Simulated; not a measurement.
# Fe3Mo: a trial structure relaxed, part 3 of 3

Aim: relax Fe3Mo from this start, A15 type (Pm-3n, No. 223), and see where it ends.

DFT r2SCAN, scalar-relativistic, plane waves, PAW. Earlier steps stand in the parts before.

### 4 Relaxing cell and atoms

File input.yaml:

```yaml
crystal:
  lattice:
    - [4.6619004584, 0.0, 0.0]
    - [0.0, 4.6619004584, 0.0]
    - [0.0, 0.0, 4.6619004584]
  atoms:
    - { symbol: Fe, position: [0.0, 0.5, 0.25], spin: 2.67 }
    - { symbol: Fe, position: [0.0, 0.5, 0.75], spin: 2.67 }
    - { symbol: Fe, position: [0.25, 0.0, 0.5], spin: 2.67 }
    - { symbol: Fe, position: [0.75, 0.0, 0.5], spin: 2.67 }
    - { symbol: Fe, position: [0.5, 0.75, 0.0], spin: 2.67 }
    - { symbol: Fe, position: [0.5, 0.25, 0.0], spin: 2.67 }
    - { symbol: Mo, position: [0.0, 0.0, 0.0], spin: -1.02 }
    - { symbol: Mo, position: [0.5, 0.5, 0.5], spin: -1.02 }
basis:
  ecutwfc: 500
kpoints:
  mp_grid: { grid: [8, 8, 8] }
hamiltonian:
  xc: r2scan
scf:
  occupations: { method: gaussian, width: 0.1 }
output:
  forces: true
  stress: true
  eigenvalues: true
  populations: true
magnetization:
  spin_polarized: true
relax:
  adjacent_minimum: "off"
  f_tol: 0.01
  max_steps: 80
  cell: { stress_tol: 0.05 }
```

Run with:

```bash
$ dft run input.yaml --threads 1 --pin off --max-ram 2560MiB --backend cpu --events-out ev --progress --plain --runs-dir out
```

What it wrote:

```text
Warning: RAYON_NUM_THREADS=1 ignored (pool sized by the plan → 1); use --threads N
Engine: dft, aarch64-unknown-linux-gnu
Pseudopotentials: kind: paw
Pseudopotential: Fe, paw, valence charge 16, recommended cutoff 500 eV (meta_gga), Fe.paw
Pseudopotential: Mo, paw, valence charge 14, recommended cutoff 500 eV (meta_gga), Mo.paw
Functional definition: r2SCAN
  parameter k0 = 0.174
  parameter k1 = 0.065
  parameter a1 = 4.9479
  exchange = r2scan_x(k0 = k0, k1 = k1, a1 = a1)
  correlation = r2scan_c
Crystal: 8 atoms, lattice volume = 101.319 Å³
Basis set: ecut = 500 eV, 2553 PW (Γ), exchange–correlation on 144×144×144 points (64 copies of the dense FFT grid, shifted against one another)
Bands: 86, of which v1, the nominal top of the filled ones, is band 62 counted from 1 (61 counted from 0)
Symmetry: 48 space group operations
Space group: Pm-3n (ITA 223), of the structure as read, at distance tolerance 4.7e-5 Å
Magnetic group: BNS 223.104 (UNI 1606), of the structure as read, at distance tolerance 4.7e-5 Å
k-points: 35 of 512
Non-local potential: Fe, projectors of the file, l = 0: 3, l = 1: 2, l = 2: 3, l = 3: 1
Non-local potential: Mo, projectors of the file, l = 0: 3, l = 1: 2, l = 2: 2, l = 3: 1
PAW form: soft (Blöchl's): semilocal exchange-correlation on the pseudo side does not see the compensation charge
PAW frozen core: Fe, regenerated for the run's functional (the file was generated under x = pbe(κ = 0.804, μ = 0.2195149727645171), c = pbe(β = 0.06672455060314922))
PAW frozen core: Mo, regenerated for the run's functional (the file was generated under x = pbe(κ = 0.804, μ = 0.2195149727645171), c = pbe(β = 0.06672455060314922))
PAW one-centre angular grid: Fe, 590 points (default); XC on 160 Gauss nodes
PAW one-centre angular grid: Mo, 590 points (default); XC on 160 Gauss nodes
Initial density: superposition of atomic densities (chi_scale 0.1, normalization cell)
Starting moments: Σ|m| = 18.06 μB on 8 of 8 sites
Initial wavefunctions: pseudopotential atomic-orbital guess
Functional: x = r2scan, c = r2scan; τ floored in thin density (d = 2e-4 eV/Å³)
SCF iter   1: F=—  HF=-36848.462251 eV  |F-HF|=—  |Δ(HF+E_count)|=         —  Δρ=6.40e-2 (↑4.37e-2 ↓6.40e-2)  dr2=1.03e1  dr2_τ=1.05e-1  dr2_m=3.47e-1  M=12.067 μB ∫|m|=16.846 μB  β_m=1.00  ethr=3.10e-3  ⟨swp⟩=5.5  Hψ=19142  notcnv=0  defer=46
Mixer restart at iter 1: flushing history
preconditioner: auto → Kerker (q_TF=auto, 2.822 Å⁻¹)  [metal: Δε(μ)=0.009 eV  Ē_g=7.585 eV  σ=0.100 eV  W_gap=0.05  n_scr=32 (ndim 8)  ℏωp=28.6 eV  f_vac=0.000  D(μ)=2.46/eV (n_scr^D=18)]
spin=Collinear: Kerker preconditioning applied to the charge; magnetization (m = ρ↑ − ρ↓) channel mixes plain (no charge-response kernel on spin).
SCF iter   2: F=—  HF=-36847.190731 eV  |F-HF|=—  |Δ(HF+E_count)|=    1.27e0  Δρ=3.50e-2 (↑2.93e-2 ↓3.50e-2)  dr2=5.68e0  dr2_τ=3.04e-2  dr2_m=9.80e-2  M=11.931 μB ∫|m|=17.417 μB  β_m=1.00  ethr=3.10e-3  ⟨swp⟩=2.2  Hψ=9841  notcnv=0  defer=806  κ⁻¹=1.0e0(r=1)
SCF iter   3: F=—  HF=-36848.221333 eV  |F-HF|=—  |Δ(HF+E_count)|=    1.03e0  Δρ=2.16e-2 (↑2.15e-2 ↓2.16e-2)  dr2=3.20e0  dr2_τ=8.87e-3  dr2_m=1.61e-3  M=11.850 μB ∫|m|=17.625 μB  β_m=1.00  ethr=3.10e-3  ⟨swp⟩=2.0  Hψ=7129  notcnv=0  defer=812  κ⁻¹=1.2e-1(r=2)
SCF iter   4: F=—  HF=-36849.192922 eV  |F-HF|=—  |Δ(HF+E_count)|=   9.72e-1  Δρ=8.64e-3 (↑8.55e-3 ↓8.64e-3)  dr2=4.35e-1  dr2_τ=3.96e-3  dr2_m=2.82e-3  M=11.739 μB ∫|m|=17.590 μB  β_m=1.00  ethr=2.58e-3  ⟨swp⟩=3.1  Hψ=10411  notcnv=0  defer=829  κ⁻¹=3.7e-2(r=3)
SCF iter   5: F=—  HF=-36849.107208 eV  |F-HF|=—  |Δ(HF+E_count)|=   8.57e-2  Δρ=5.49e-3 (↑5.07e-3 ↓5.49e-3)  dr2=6.25e-2  dr2_τ=1.95e-3  dr2_m=2.13e-3  M=11.724 μB ∫|m|=17.550 μB  β_m=1.00  ethr=3.51e-4  ⟨swp⟩=2.2  Hψ=9632  notcnv=0  defer=830  κ⁻¹=3.2e-3(r=4)
SCF iter   6: F=—  HF=-36849.261559 eV  |F-HF|=—  |Δ(HF+E_count)|=         —  Δρ=2.04e-3 (↑1.98e-3 ↓2.04e-3)  dr2=7.56e-3  dr2_τ=2.22e-4  dr2_m=3.85e-4  M=11.723 μB ∫|m|=17.683 μB  β_m=1.00  ethr=5.04e-5  ⟨swp⟩=2.0  Hψ=11258  notcnv=0  defer=826
Mixer restart at iter 6: flushing history
SCF iter   7: F=—  HF=-36849.274850 eV  |F-HF|=—  |Δ(HF+E_count)|=   1.33e-2  Δρ=1.84e-3 (↑1.54e-3 ↓1.84e-3)  dr2=7.05e-3  dr2_τ=1.27e-4  dr2_m=6.13e-5  M=11.724 μB ∫|m|=17.706 μB  β_m=1.00  ethr=6.10e-6  ⟨swp⟩=1.0  Hψ=6176  notcnv=0  defer=826  κ⁻¹=1.0e0(r=1)
SCF iter   8: F=—  HF=-36849.281984 eV  |F-HF|=—  |Δ(HF+E_count)|=   7.13e-3  Δρ=1.51e-3 (↑1.32e-3 ↓1.51e-3)  dr2=5.91e-3  dr2_τ=7.77e-5  dr2_m=1.62e-5  M=11.725 μB ∫|m|=17.715 μB  β_m=1.00  ethr=5.68e-6  ⟨swp⟩=1.0  Hψ=6020  notcnv=0  defer=826  κ⁻¹=9.9e-2(r=2)
SCF iter   9: F=—  HF=-36849.291784 eV  |F-HF|=—  |Δ(HF+E_count)|=   9.80e-3  Δρ=6.28e-4 (↑5.66e-4 ↓6.28e-4)  dr2=1.77e-3  dr2_τ=8.23e-6  dr2_m=2.23e-6  M=11.728 μB ∫|m|=17.714 μB  β_m=1.00  ethr=4.77e-6  ⟨swp⟩=2.0  Hψ=8460  notcnv=0  defer=826  κ⁻¹=1.6e-2(r=3)
SCF iter  10: F=—  HF=-36849.292544 eV  |F-HF|=—  |Δ(HF+E_count)|=   7.59e-4  Δρ=2.39e-4 (↑2.10e-4 ↓2.39e-4)  dr2=1.03e-4  dr2_τ=2.57e-6  dr2_m=5.58e-6  M=11.728 μB ∫|m|=17.700 μB  β_m=1.00  ethr=1.43e-6  ⟨swp⟩=2.0  Hψ=8467  notcnv=0  defer=826  κ⁻¹=2.5e-3(r=4)
SCF iter  11: F=—  HF=-36849.292626 eV  |F-HF|=—  |Δ(HF+E_count)|=   8.28e-5  Δρ=1.19e-4 (↑1.12e-4 ↓1.19e-4)  dr2=2.94e-5  dr2_τ=2.78e-7  dr2_m=6.03e-7  M=11.727 μB ∫|m|=17.706 μB  β_m=1.00  ethr=8.27e-8  ⟨swp⟩=2.0  Hψ=8131  notcnv=0  defer=826  κ⁻¹=8.4e-4(r=5)
SCF iter  12: F=—  HF=-36849.292644 eV  |F-HF|=—  |Δ(HF+E_count)|=   1.74e-5  Δρ=8.84e-5 (↑4.61e-5 ↓8.84e-5)  dr2=1.56e-5  dr2_τ=2.49e-7  dr2_m=1.13e-6  M=11.726 μB ∫|m|=17.709 μB  β_m=1.00  ethr=2.37e-8  ⟨swp⟩=2.0  Hψ=9032  notcnv=0  defer=826  κ⁻¹=5.8e-4(r=6)
SCF iter  13: F=—  HF=-36849.292653 eV  |F-HF|=—  |Δ(HF+E_count)|=   9.49e-6  Δρ=7.07e-5 (↑3.25e-5 ↓7.07e-5)  dr2=4.30e-6  dr2_τ=1.67e-7  dr2_m=2.00e-6  M=11.726 μB ∫|m|=17.707 μB  β_m=1.00  ethr=1.25e-8  ⟨swp⟩=2.0  Hψ=8507  notcnv=0  defer=826  κ⁻¹=1.1e-4(r=7)
SCF iter  14: F=—  HF=-36849.292657 eV  |F-HF|=—  |Δ(HF+E_count)|=   3.43e-6  Δρ=2.48e-5 (↑2.48e-5 ↓2.09e-5)  dr2=2.89e-7  dr2_τ=2.31e-8  dr2_m=3.17e-7  M=11.726 μB ∫|m|=17.703 μB  β_m=1.00  ethr=3.47e-9  ⟨swp⟩=2.0  Hψ=9032  notcnv=0  defer=826  κ⁻¹=5.9e-5(r=8)
SCF iter  15: F=—  HF=-36849.292657 eV  |F-HF|=—  |Δ(HF+E_count)|=   4.05e-7  Δρ=1.17e-5 (↑9.81e-6 ↓1.17e-5)  dr2=1.29e-7  dr2_τ=5.38e-9  dr2_m=2.39e-8  M=11.726 μB ∫|m|=17.701 μB  β_m=1.00  ethr=2.33e-10  ⟨swp⟩=2.0  Hψ=10367  notcnv=0  defer=826  κ⁻¹=7.9e-6(r=8)
SCF iter  16: F=—  HF=-36849.292657 eV  |F-HF|=—  |Δ(HF+E_count)|=   2.24e-7  Δρ=7.60e-6 (↑5.58e-6 ↓7.60e-6)  dr2=8.13e-8  dr2_τ=1.76e-9  dr2_m=2.36e-9  M=11.726 μB ∫|m|=17.702 μB  β_m=1.00  ethr=1.04e-10  ⟨swp⟩=2.0  Hψ=10364  notcnv=0  defer=826  κ⁻¹=3.0e-6(r=8)
SCF iter  17: F=—  HF=-36849.292657 eV  |F-HF|=—  |Δ(HF+E_count)|=   1.93e-7  Δρ=2.56e-6 (↑2.56e-6 ↓1.89e-6)  dr2=1.06e-8  dr2_τ=3.01e-10  dr2_m=8.12e-10  M=11.726 μB ∫|m|=17.703 μB  β_m=1.00  ethr=6.56e-11  ⟨swp⟩=2.0  Hψ=10367  notcnv=0  defer=826  κ⁻¹=1.4e-6(r=8)
SCF iter  18: F=-36849.292657 eV  HF=-36849.292657 eV  |F-HF|=4.70e-8  |Δ(HF+E_count)|=   6.89e-8  Δρ=4.03e-6 (↑4.03e-6 ↓3.75e-6)  dr2=2.04e-9  dr2_τ=9.60e-10  dr2_m=1.29e-8  M=11.726 μB ∫|m|=17.703 μB  ethr=8.53e-12  ⟨swp⟩=8.6  Hψ=24019  notcnv=0
SCF 1 converged in 18 iterations: F = -36849.292657 eV  dr2 = 2.04e-9
relax step   1: F+E_penalty+E_count = -36849.29265738 eV  Δ(F+E_penalty+E_count) = +0.000e0 eV  max|allowed force component| = 1.214e-17 eV/Å  Δτ_max = 0.0000 Å  P = -0.099 GPa  Ω = 101.319 Å³  (18 SCF iters, dr2 threshold 1.00e-7 eV, accepted)
[... 18 lines left out ...]
relax step   2: F+E_penalty+E_count = -36849.29272254 eV  Δ(F+E_penalty+E_count) = -6.516e-5 eV  max|allowed force component| = 8.847e-17 eV/Å  Δτ_max = 0.0000 Å  P = -0.006 GPa  Ω = 101.271 Å³  energy of the carried Pulay correction = +4.951e-5 eV  (10 SCF iters, dr2 threshold 2.47e-8 eV, accepted)
[... 26 lines left out ...]
relax step   3: F+E_penalty+E_count = -36849.29272256 eV  Δ(F+E_penalty+E_count) = -1.254e-8 eV  max|allowed force component| = 9.599e-17 eV/Å  Δτ_max = 0.0000 Å  P = -0.007 GPa  Ω = 101.271 Å³  stress off target by 6.86e-3 GPa  SCF on the basis re-selected at this cell (its energy is not comparable with the rows above)  (21 SCF iters)
basis re-selected at this cell: Δ(F+E_penalty+E_count) = -1.254e-8 eV, ΔP = -0.001 GPa vs the last step (what re-selecting the basis moved, of the pressure what is left beyond the Pulay correction that the steps carried, after the strain that the cell walked since its last selection, with what the two solves' SCF thresholds leave and, on support functions, any second-order correction that the steps lacked; it is no measure of the basis error at this ecutwfc). This SCF's stress stands 6.86e-3 GPa from its target on what of the cell is left free (relax.cell.stress_tol is 5.00e-2 GPa) and its largest allowed force component is 9.60e-17 eV/Å (relax.f_tol is 1.00e-2 eV/Å): within both
SCF converged after 21 iterations
Stability not checked: this state was not tested for a lower state beside it, because the mixer in use, unlike msr1, does not test its closes by its own steps (another_mixer; see scf.mixing.algorithm and scf.lower_state_search)
Magnetization: 11.7256 μB (67.8628 up, 56.1372 down)
Absolute magnetization: 17.6941 μB (∫|ρ↑−ρ↓|, with the PAW one-centre terms)
Spin contamination: 1.6183 ħ² per cell (⟨S²⟩ above its minimum at these occupations)
Per-site moments (μB) at R_I (Å): [(2.417001883299055, 0.9613674770263585), (2.4170018832990556, 0.9613674770263585), (2.4170018832990574, 0.9613674770263585), (2.417001883299057, 0.9613674770263585), (2.417001883299055, 0.9613674770263585), (2.4170018832990547, 0.9613674770263585), (-0.9232853085990248, 1.0748415149942023), (-0.9232853085990258, 1.0748415149942026)]
Free energy (F): -36849.292723 eV
Harris-Foulkes:  -36849.292723 eV  (|F-HF|=4.37e-11)
Internal energy: -36849.280254 eV  (E = F + TS)
E sigma→0 (E₀):  -36849.286488 eV
Entropy (-TS):   -0.012469 eV (-1.559 meV/atom)
Fermi energy:    19.162736 eV
--- Per-component energies (eV) ---
  E_band       = -1568.877996
  E_kinetic    = 2982.279942
  E_local      = -14590.190072  (includes V_loc(G=0)·N_el)
  E_nonlocal   = 1612.277150
  E_hartree    = 6028.030851
  E_xc         = -1037.220489
  E_vxc        = -1523.650179  (∫ρ·V_xc dr)
  E_paw        = -14704.464723  (= ΣΔE_a)
  E_vpaw       = -2213.171236  (= ΣTr[D̂ρ^β])
  E_aug_tail   = 0.001542  (compensation charges beyond the density's cutoff)
  E_vtau       = 107.513419  (kinetic-family band-sum trace: ∫τ·v_τ [+ j·A + Jᵃ·Aᵃ] dr)
  E_ewald      = -17137.815197
  E_core_change = -2.179257  (= ΣΔE_core)
  E_smearing   = -0.012469  (= −TS)
  E_closure    = 0.000000  (closes the sum)
  Σ components = -36849.292723   (vs F -36849.292723, Δ=0.00e0)
--- Forces (eV/Å), atoms counted from 1 ---
  atom   1  Fe     0.00000000     0.00000000    -0.00000000
  atom   2  Fe    -0.00000000     0.00000000     0.00000000
  atom   3  Fe     0.00000000     0.00000000     0.00000000
  atom   4  Fe    -0.00000000    -0.00000000    -0.00000000
  atom   5  Fe     0.00000000     0.00000000     0.00000000
  atom   6  Fe    -0.00000000    -0.00000000    -0.00000000
  atom   7  Mo     0.00000000    -0.00000000     0.00000000
  atom   8  Mo     0.00000000     0.00000000    -0.00000000
  max |Σ_I F_I| component: 8.33e-17 eV/Å
--- Stress (GPa, compression-positive) ---
       -0.006856      -0.000000      -0.000000
       -0.000000      -0.006856      -0.000000
       -0.000000      -0.000000      -0.006856
  P = ⅓ Tr σ = -0.0069 GPa (-0.069 kbar)
--- Band table (eV; the first three rows and the last of 70) ---
  k-point 0 ↑: bands = ["-73.1859", "-73.1719", "-73.1719", "-73.1135", "-73.1135", "-73.1135", "-43.4797", "-43.4791", "-38.0116", "-38.0116", "-37.9768", "-37.9376", "-37.9376", "-37.9376", "-37.8639", "-37.8639", "-37.8639", "-37.8595", "-37.8595", "-37.8595", "-37.8381", "-37.8381", "-37.8381", "-37.5345", "-37.5345", "-37.5345", "-16.8059", "-16.8059", "-16.8059", "-16.7901", "-16.7901", "-16.7901", "10.5395", "13.5468", "13.5468", "14.3610", "14.3610", "14.3610", "14.7037", "14.7037", "14.7037", "14.8018", "14.9328", "14.9453", "15.2639", "15.2639", "15.2639", "15.7846", "15.7846", "16.3232", "16.3232", "16.5069", "16.5069", "16.5069", "16.8924", "16.8924", "16.9569", "16.9569", "16.9569", "17.0581", "17.0581", "17.0581", "17.0755", "17.0755", "17.0755", "19.4660", "19.4660", "19.4660", "19.6169", "19.6169", "19.6169", "19.6804", "19.6804", "20.1927", "20.1927", "20.1927", "23.1108", "25.3457", "25.3457", "27.9937", "27.9937", "27.9937", "28.7611", "28.7611", "28.7611", "29.5905"]
[... 3 lines left out ...]
--- Relaxed structure (2 steps of the walk, 2 accepted, 1 SCFs on fresh bases) ---
  F+E_penalty+E_count = -36849.29272256 eV   max|allowed force component| = 9.599e-17 eV/Å   (the final SCF, on the basis selected at the relaxed cell)
  cell:  # Å, volume = 101.2713 Å³
    - [4.661175646188405, -6.520075332560954e-36, 2.0061770254033706e-36]
    - [-6.520075332560954e-36, 4.661175646188405, 1.0030885127016853e-36]
    - [2.0061770254033706e-36, 1.0030885127016853e-36, 4.661175646188405]
  atoms:
    - { symbol: Fe, position: [5.379182383089538e-38, 0.5, 0.25] }
    - { symbol: Fe, position: [5.217806911596813e-36, 0.5, 0.75] }
    - { symbol: Fe, position: [0.25, -8.472212253365957e-37, 0.5] }
    - { symbol: Fe, position: [0.75, -7.732574675691153e-36, 0.5] }
    - { symbol: Fe, position: [0.5, 0.75, -2.4206320723902747e-37] }
    - { symbol: Fe, position: [0.5, 0.25, -2.420632072390274e-37] }
    - { symbol: Mo, position: [-5.970892445229343e-36, 4.437825466048837e-37, -2.6895911915447507e-38] }
    - { symbol: Mo, position: [0.5, 0.5, 0.5] }
--- Löwdin populations: 8 sites ---
  site symbol       q [e]    m [muB]
     0     Fe     15.6888     2.4621
     1     Fe     15.6888     2.4621
     2     Fe     15.6888     2.4621
     3     Fe     15.6888     2.4621
     4     Fe     15.6888     2.4621
     5     Fe     15.6888     2.4621
     6     Mo     14.1961    -1.2763
     7     Mo     14.1961    -1.2763
  spilling = 0.011894 (of n_electrons = 124.000000)
```

Wall time 7.7 min (1 thread of Arm Neoverse V1, shared host); peak memory 1 GiB.

Relaxation path:

```
step  E - E(step 1) (eV/cell)  largest force component (eV/Å)  pressure (GPa)  volume (Å³)
   1                   0.0000                          0.0000           -0.10       101.32
   2                  -0.0001                          0.0000           -0.01       101.27
   3                  -0.0001                          0.0000           -0.01       101.27
```

Step 1 is the start. Step 3 repeats the geometry before it on a plane-wave basis chosen anew for that cell, so its energy need not be comparable with the rows above.

|  | before | after | change |
| --- | --- | --- | --- |
| a (Å) | 4.662 | 4.661 | 0.0 % |
| b (Å) | 4.662 | 4.661 | 0.0 % |
| c (Å) | 4.662 | 4.661 | 0.0 % |
| volume (Å³/atom) | 12.66 | 12.66 | 0.0 % |
| shortest distance (Å) | 2.331 | 2.331 | 0.0 % |
| space group (0.01 Å) | Pm-3n | Pm-3n | same |

The run keeps the 48 symmetry operations of the start, so it could not have lowered the symmetry.

Site by site:

```
atom  moment in the atom's sphere (μB)  Löwdin electrons
 Fe1                              2.42             15.69
 Fe2                              2.42             15.69
 Fe3                              2.42             15.69
 Fe4                              2.42             15.69
 Fe5                              2.42             15.69
 Fe6                              2.42             15.69
 Mo7                             -0.92             14.20
 Mo8                             -0.92             14.20
```

The Löwdin counts miss 1.47 of the 124 electrons, which the atomic orbitals do not span, so they are no charges.

### 5 Results

The summary covers parts 1 to 3. Changes of volume or cell count from the first structure of part 1.

Formation energies count from the elements, computed with the same settings in runs not shown here.

```
                          quantity                                                                      value
                              cell  a = 4.661 Å, b = 4.661 Å, c = 4.661 Å, α = 90.00°, β = 90.00°, γ = 90.00°
                       space group                                                            Pm-3n (No. 223)
                            volume                                                              12.66 Å³/atom
                   gap on the mesh                                                               none (metal)
formation energy from the elements                                                             +0.158 eV/atom
                    largest moment                                                                    2.42 μB
```

In words: The space group stayed Pm-3n, and from the first guess the volume went from 11.93 to 12.66 Å³/atom. The formation energy of +0.16 eV/atom is positive, so the elements lie lower than this structure; another structure of the compound can lie lower. The magnetic state reached may not be the lowest one.
